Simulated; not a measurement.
# BGeH3 (triplet): trial inputs and their diagnosis

2 inputs are run for BGeH3 (triplet) as typed; the log has to tell whether the result can be used and what must change.

The runs use an electronic-structure code, Gaussian basis; the settings change from run to run.

23 further runs of the same task are left out: 1 for a mislabelled method, 2 for a known fault of the program, 8 that didn't finish, 12 set aside as unsound or not needed.

### Step 1. The geometry

The geometry is a PBE0/def2-TZVP stationary point (not a proven minimum). No spin-orbit coupling is included. 

5 atoms, charge 0, spin multiplicity 3.

Atoms are counted from 1 here; the program's logs count them from 0.

Bond lengths: Ge1–B2 2.042 Å, Ge1–H3 1.540 Å, Ge1–H4 1.541 Å, Ge1–H5 1.540 Å. Angles: B2–Ge1–H3 113.2°, B2–Ge1–H4 102.7°, B2–Ge1–H5 113.2°, H3–Ge1–H4 109.4°, H3–Ge1–H5 108.8°, H4–Ge1–H5 109.4°.

### Step 2. Attempt 1

in.yaml

```yaml
crystal:
  periodic: [false, false, false]
  atoms:
    - {symbol: Ge, position_ang: [-0.001461, 0.000000, 0.237148]}
    - {symbol: B, position_ang: [0.029551, 0.000003, -1.804248]}
    - {symbol: H, position_ang: [0.648910, 1.252233, 0.854533]}
    - {symbol: H, position_ang: [-1.509666, -0.000094, 0.552300]}
    - {symbol: H, position_ang: [0.649065, -1.252153, 0.854532]}
basis:
  gaussian: {orbitals: cc-pVDZ}
magnetization: {spin_polarized: false, initial_magnetization: 2}
hamiltonian: {xc: pbe0}
correlation: {method: sc_nevpt2, electrons: outside_noble_gas, active_space: {window: {electrons: 4, orbitals: 4}}}
```

Run with:

```
> dft run in.yaml --threads 1 --pin off --events-out ev --progress --plain --max-ram 2393MiB
```

Standard output:

```text
Error: invalid value for `correlation.active_space`: it starts from restricted Hartree–Fock orbitals; set hamiltonian.xc: hf without magnetization.spin_polarized
```

Wall time 0.03 s (1 thread of Arm Neoverse V1, shared host).

**Diagnosis.** The run was refused. An active space is asked on a functional's orbitals. Cure: start from Hartree-Fock.

### Step 3. Attempt 2

in.yaml

```yaml
crystal:
  periodic: [false, false, false]
  atoms:
    - {symbol: Ge, position_ang: [-0.001461, 0.000000, 0.237148]}
    - {symbol: B, position_ang: [0.029551, 0.000003, -1.804248]}
    - {symbol: H, position_ang: [0.648910, 1.252233, 0.854533]}
    - {symbol: H, position_ang: [-1.509666, -0.000094, 0.552300]}
    - {symbol: H, position_ang: [0.649065, -1.252153, 0.854532]}
basis:
  gaussian: {orbitals: cc-pVDZ}
magnetization: {spin_polarized: false, initial_magnetization: 2}
correlation: {method: fic_mrcisd_q, electrons: outside_noble_gas, active_space: {window: {electrons: 4, orbitals: 4}, places: [1, 2]}}
scf: {lower_state_search: full}
```

Same command.

Standard output:

```text
Error: invalid value for `correlation.active_space`: name one of window, places and ras
```

It took 0.03 s on 1 thread of Arm Neoverse V1, shared host.

**Diagnosis.** The run was refused. The active space is defined twice. To mend it, keep one definition.

### Step 4. How the runs ended

```csv
attempt,level,ended,cause,time
1,"NEVPT2(4,4)/cc-pVDZ",refused,an active space is asked on a functional's orbitals,0.03 s
2,"MRCISD+Q(4,4)/cc-pVDZ",refused,the active space is defined twice,0.03 s
```

2 refused.
